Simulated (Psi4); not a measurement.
# One shape, several levels: ZnH2S (SMILES [SH][ZnH])

Aim: a comparison of 3 runs (BLYP/def2-SVPD, M06-L/def2-SVPD, PBE/def2-SVPD) of ZnH2S. 

Program for the calculation: Psi4 1.11.

2 further runs of the same task are left out: 1 that didn't finish, 1 set aside as unsound or not needed.

### Step 1. The structure to begin with

The species is ZnH2S (4 atoms), meant as a singlet with charge 0. SMILES: `[SH][ZnH]`. The S1–H3 distance was set to 2.421 Å, away from the relaxed value. At this shape a bond of the SMILES string is far longer than usual.

Bond lengths: S1–Zn2 2.172 Å, Zn2–H4 1.532 Å. Angles: S1–Zn2–H4 179.1°.

### Step 2. The energy at BLYP/def2-SVPD (run 1)

Contents of input.in:

```
memory 1600 mb

molecule system {
  S
  Zn 1 2.172288
  H 1 2.420899 2 92.70208
  H 2 1.531513 3 134.26567 1 179.99664
  symmetry c1
  no_reorient
  no_com
}

set {
  basis                def2-SVPD
  puream               true
  e_convergence        1e-09
  d_convergence        1e-08
  scf_type             pk
  dft_radial_points    99
  dft_spherical_points 590
}

E, wfn = energy('blyp', return_wfn=True)
oeprop(wfn, 'WIBERG_LOWDIN_INDICES', 'MULLIKEN_CHARGES', 'LOWDIN_CHARGES', title='BLYP')
print_variables()
```

Launch:

```sh
$ psi4 input.in input.out -n 1
```

input.out:

```text
[...]
  Running in c1 symmetry.
[...]
  Nuclear repulsion =  137.965986047293569
[...]
  Multiplicity = 1
[...]
  Nalpha       = 24
  Nbeta        = 24
[...]
    Number of basis functions: 77
[...]
   @RKS iter   1: -2175.92492632080848   -5.69599e-01   3.16158e-02 DIIS/ADIIS
[...]
   @RKS iter  16: -2178.39403765113320   -9.54969e-12   3.68529e-09 DIIS
[...]
  @RKS Final Energy: -2178.39403765113320
   => Energetics <=
    Nuclear Repulsion Energy =            137.9659860472935691
    One-Electron Energy =               -3306.1318460977495306
    Two-Electron Energy =                1087.1588473797216921
    DFT Exchange-Correlation Energy =     -97.3870249803988912
    Empirical Dispersion Energy =           0.0000000000000000
    VV10 Nonlocal Energy =                  0.0000000000000000
    Total Energy =                      -2178.3940376511332033
[...]
 Multipole Moments:
 ------------------------------------------------------------------------------------
     Multipole            Electronic (a.u.)      Nuclear  (a.u.)        Total (a.u.)
 ------------------------------------------------------------------------------------
 L = 1.  Multiply by 2.5417464519 to convert [e a0] to [Debye]
 Dipole X            :         -0.0000874            0.0000615           -0.0000259
 Dipole Y            :         -2.1694919            2.2898344            0.1203425
 Dipole Z            :          2.4487910           -2.0639316            0.3848594
 Magnitude           :                                                    0.4032358
[...]
  Mulliken Charges: (a.u.)
   Center  Symbol    Alpha    Beta     Spin     Total
       1     S     8.28045  8.28045  0.00000 -0.56090
       2    ZN    14.83614 14.83614  0.00000  0.32771
       3     H     0.45000  0.45000  0.00000  0.10001
       4     H     0.43341  0.43341  0.00000  0.13318
   Total alpha = 24.00000, Total beta = 24.00000, Total charge = -0.00000
  Lowdin Charges: (a.u.)
   Center  Symbol    Alpha    Beta     Spin     Total
       1     S     8.22404  8.22404  0.00000 -0.44809
       2    ZN    14.71297 14.71297  0.00000  0.57406
[...]
```

Wall time 11 s (1 thread of Intel Xeon Platinum 8259CL at 2.50GHz (Skylake/Cascade Lake), shared host); peak memory 0.68 GiB.

### Step 3. Energy and forces at M06-L/def2-SVPD (run 2)

Contents of calc.dat:

```
memory 1600 MB

molecule geom {
  S     -0.957300    -1.728000    -0.255820
  Zn    -1.219000     0.304400    -0.976720
  H      1.019100    -1.144800     1.014800
  H     -1.422400     1.730500    -1.496720
  units angstrom
  symmetry c1
}

set {
  basis                def2-SVPD
  puream               true
  e_convergence        1e-09
  d_convergence        1e-08
  scf_type             pk
  dft_radial_points    99
  dft_spherical_points 590
}

result, w = gradient("m06-l", return_wfn=True)
oeprop(w, "WIBERG_LOWDIN_INDICES", "MAYER_INDICES", "MULLIKEN_CHARGES")
```

Launch:

```sh
$ psi4 calc.dat calc.out -n 1
```

calc.out:

```text
[...]
  Running in c1 symmetry.
[...]
  Nuclear repulsion =  137.966004794112678
[...]
  Multiplicity = 1
[...]
  Nalpha       = 24
  Nbeta        = 24
[...]
    Number of basis functions: 77
[...]
   @RKS iter   1: -2175.80011585798593   -6.51712e-01   3.13562e-02 ADIIS/DIIS
[...]
   @RKS iter  15: -2178.25030508919417   -1.36424e-12   3.61232e-09 DIIS
[...]
  @RKS Final Energy: -2178.25030508919417
   => Energetics <=
    Nuclear Repulsion Energy =            137.9660047941126777
    One-Electron Energy =               -3307.6682047295998927
    Two-Electron Energy =                1088.7993088051616724
    DFT Exchange-Correlation Energy =     -97.3474139588682306
    Empirical Dispersion Energy =           0.0000000000000000
    VV10 Nonlocal Energy =                  0.0000000000000000
    Total Energy =                      -2178.2503050891941712
[...]
 Multipole Moments:
 ------------------------------------------------------------------------------------
     Multipole            Electronic (a.u.)      Nuclear  (a.u.)        Total (a.u.)
 ------------------------------------------------------------------------------------
 L = 1.  Multiply by 2.5417464519 to convert [e a0] to [Debye]
 Dipole X            :         -2.0074980            2.1070721            0.0995741
 Dipole Y            :          1.7354449           -1.2776581            0.4577868
 Dipole Z            :         -1.9005417            1.8522930           -0.0482487
 Magnitude           :                                                    0.4709689
[...]
  -Total Gradient:
     Atom            X                  Y                   Z
    ------   -----------------  -----------------  -----------------
       1       -0.041164963178    -0.007458247637    -0.027692437515
       2       -0.002281225358    -0.004304673535    -0.000516998748
       3        0.043361724616     0.010356747105     0.028515920933
       4        0.000077575658     0.001445729765    -0.000321796458
[...]
  Mulliken Charges: (a.u.)
   Center  Symbol    Alpha    Beta     Spin     Total
       1     S     8.27646  8.27646  0.00000 -0.55293
       2    ZN    14.71716 14.71716  0.00000  0.56569
       3     H     0.47611  0.47611  0.00000  0.04778
       4     H     0.53027  0.53027  0.00000 -0.06053
   Total alpha = 24.00000, Total beta = 24.00000, Total charge =  0.00000
  Mayer Bond Indices:
[...]
```

Wall time 31 s (1 thread of Intel Xeon Platinum 8259CL at 2.50GHz (Skylake/Cascade Lake), shared host); peak memory 0.78 GiB.

### Step 4. Energy and forces at PBE/def2-SVPD (run 3)

Contents of h2szn.in:

```
memory 1600 MB

molecule mol {
  0 1
  S     -0.957300    -1.728000    -0.255820
  Zn    -1.219000     0.304400    -0.976720
  H      1.019100    -1.144800     1.014800
  H     -1.422400     1.730500    -1.496720
  symmetry c1
  no_reorient
  no_com
}

set globals {
  basis                def2-SVPD
  reference            rks
  puream               true
  e_convergence        1e-09
  d_convergence        1e-08
  scf_type             pk
  dft_radial_points    99
  dft_spherical_points 590
}

e_tot, wfn = gradient('pbe', return_wfn=True)
print_variables()
```

Launch:

```sh
$ psi4 h2szn.in h2szn.out -n 1
```

h2szn.out:

```text
[...]
  Running in c1 symmetry.
[...]
  Nuclear repulsion =  137.966004794112678
[...]
  Multiplicity = 1
[...]
  Nalpha       = 24
  Nbeta        = 24
[...]
    Number of basis functions: 77
[...]
   @RKS iter   1: -2175.37253901638405   -5.18960e-01   3.16427e-02 DIIS/ADIIS
[...]
   @RKS iter  16: -2177.86877446769404   -3.63798e-12   1.10693e-09 DIIS
[...]
    Orbital Energies [Eh]
    ---------------------
    Doubly Occupied:
       1A   -345.756787     2A    -88.060547     3A    -41.720455
       4A    -36.802841     5A    -36.802494     6A    -36.801959
       7A     -7.697203     8A     -5.728562     9A     -5.719897
      10A     -5.714863    11A     -4.651312    12A     -3.086096
      13A     -3.084833    14A     -3.084092    15A     -0.622017
      16A     -0.456192    17A     -0.443774    18A     -0.441462
      19A     -0.438323    20A     -0.438251    21A     -0.315917
      22A     -0.290524    23A     -0.267356    24A     -0.228120
[...]
  @RKS Final Energy: -2177.86877446769404
   => Energetics <=
    Nuclear Repulsion Energy =            137.9660047941126777
    One-Electron Energy =               -3306.3602937459163513
    Two-Electron Energy =                1087.3908595351372242
    DFT Exchange-Correlation Energy =     -96.8653450510275320
    Empirical Dispersion Energy =           0.0000000000000000
    VV10 Nonlocal Energy =                  0.0000000000000000
    Total Energy =                      -2177.8687744676940383
[...]
 Multipole Moments:
 ------------------------------------------------------------------------------------
     Multipole            Electronic (a.u.)      Nuclear  (a.u.)        Total (a.u.)
 ------------------------------------------------------------------------------------
 L = 1.  Multiply by 2.5417464519 to convert [e a0] to [Debye]
 Dipole X            :         98.9199435          -98.8139681            0.1059754
 Dipole Y            :         34.2933393          -33.8833563            0.4099829
 Dipole Z            :         63.9864592          -64.0175717           -0.0311125
 Magnitude           :                                                    0.4245996
[...]
  -Total Gradient:
     Atom            X                  Y                   Z
    ------   -----------------  -----------------  -----------------
       1       -0.040103872560    -0.003970168674    -0.027842036426
       2       -0.002190712756    -0.006655346975     0.000164088399
       3        0.041992390627     0.009947348786     0.027636982771
       4        0.000304138997     0.000675253619     0.000043128581
[...]
```

Wall time 17 s (1 thread of Intel Xeon Platinum 8259CL at 2.50GHz (Skylake/Cascade Lake), shared host); peak memory 0.68 GiB.

### Step 5. The series

| run | level | task | energy (Eh) | dipole moment (D) | HOMO energy (eV) | LUMO energy (eV) | wall time |
| --- | --- | --- | --- | --- | --- | --- | --- |
| 1 | BLYP/def2-SVPD | energy | -2178.394038 | 1.02 | -6.08 | -5.13 | 11 s |
| 2 | M06-L/def2-SVPD | gradient | -2178.250305 | 1.20 | -6.33 | -5.15 | 31 s |
| 3 | PBE/def2-SVPD | gradient | -2177.868774 | 1.08 | -6.21 | -5.24 | 17 s |

### Step 6. Results

```
                       quantity           value
            run 3: total energy  -2177.86877 Eh
           run 3: dipole moment          1.08 D
             run 3: HOMO energy        -6.21 eV
             run 3: LUMO energy        -5.24 eV
           run 3: HOMO–LUMO gap         0.97 eV
run 3: largest force on an atom      2.635 eV/Å
```

The dipole moment (its size) runs from 1.02 D (BLYP/def2-SVPD) to 1.20 D (M06-L/def2-SVPD). The HOMO–LUMO gap runs from 0.94 eV (BLYP/def2-SVPD) to 1.18 eV (M06-L/def2-SVPD). Totals of different functionals can't be ranked against each other. In runs 1, 2, 3 a closed-shell determinant meets a far-stretched bond, which it describes badly. All runs together took 58 s, the longest 31 s.
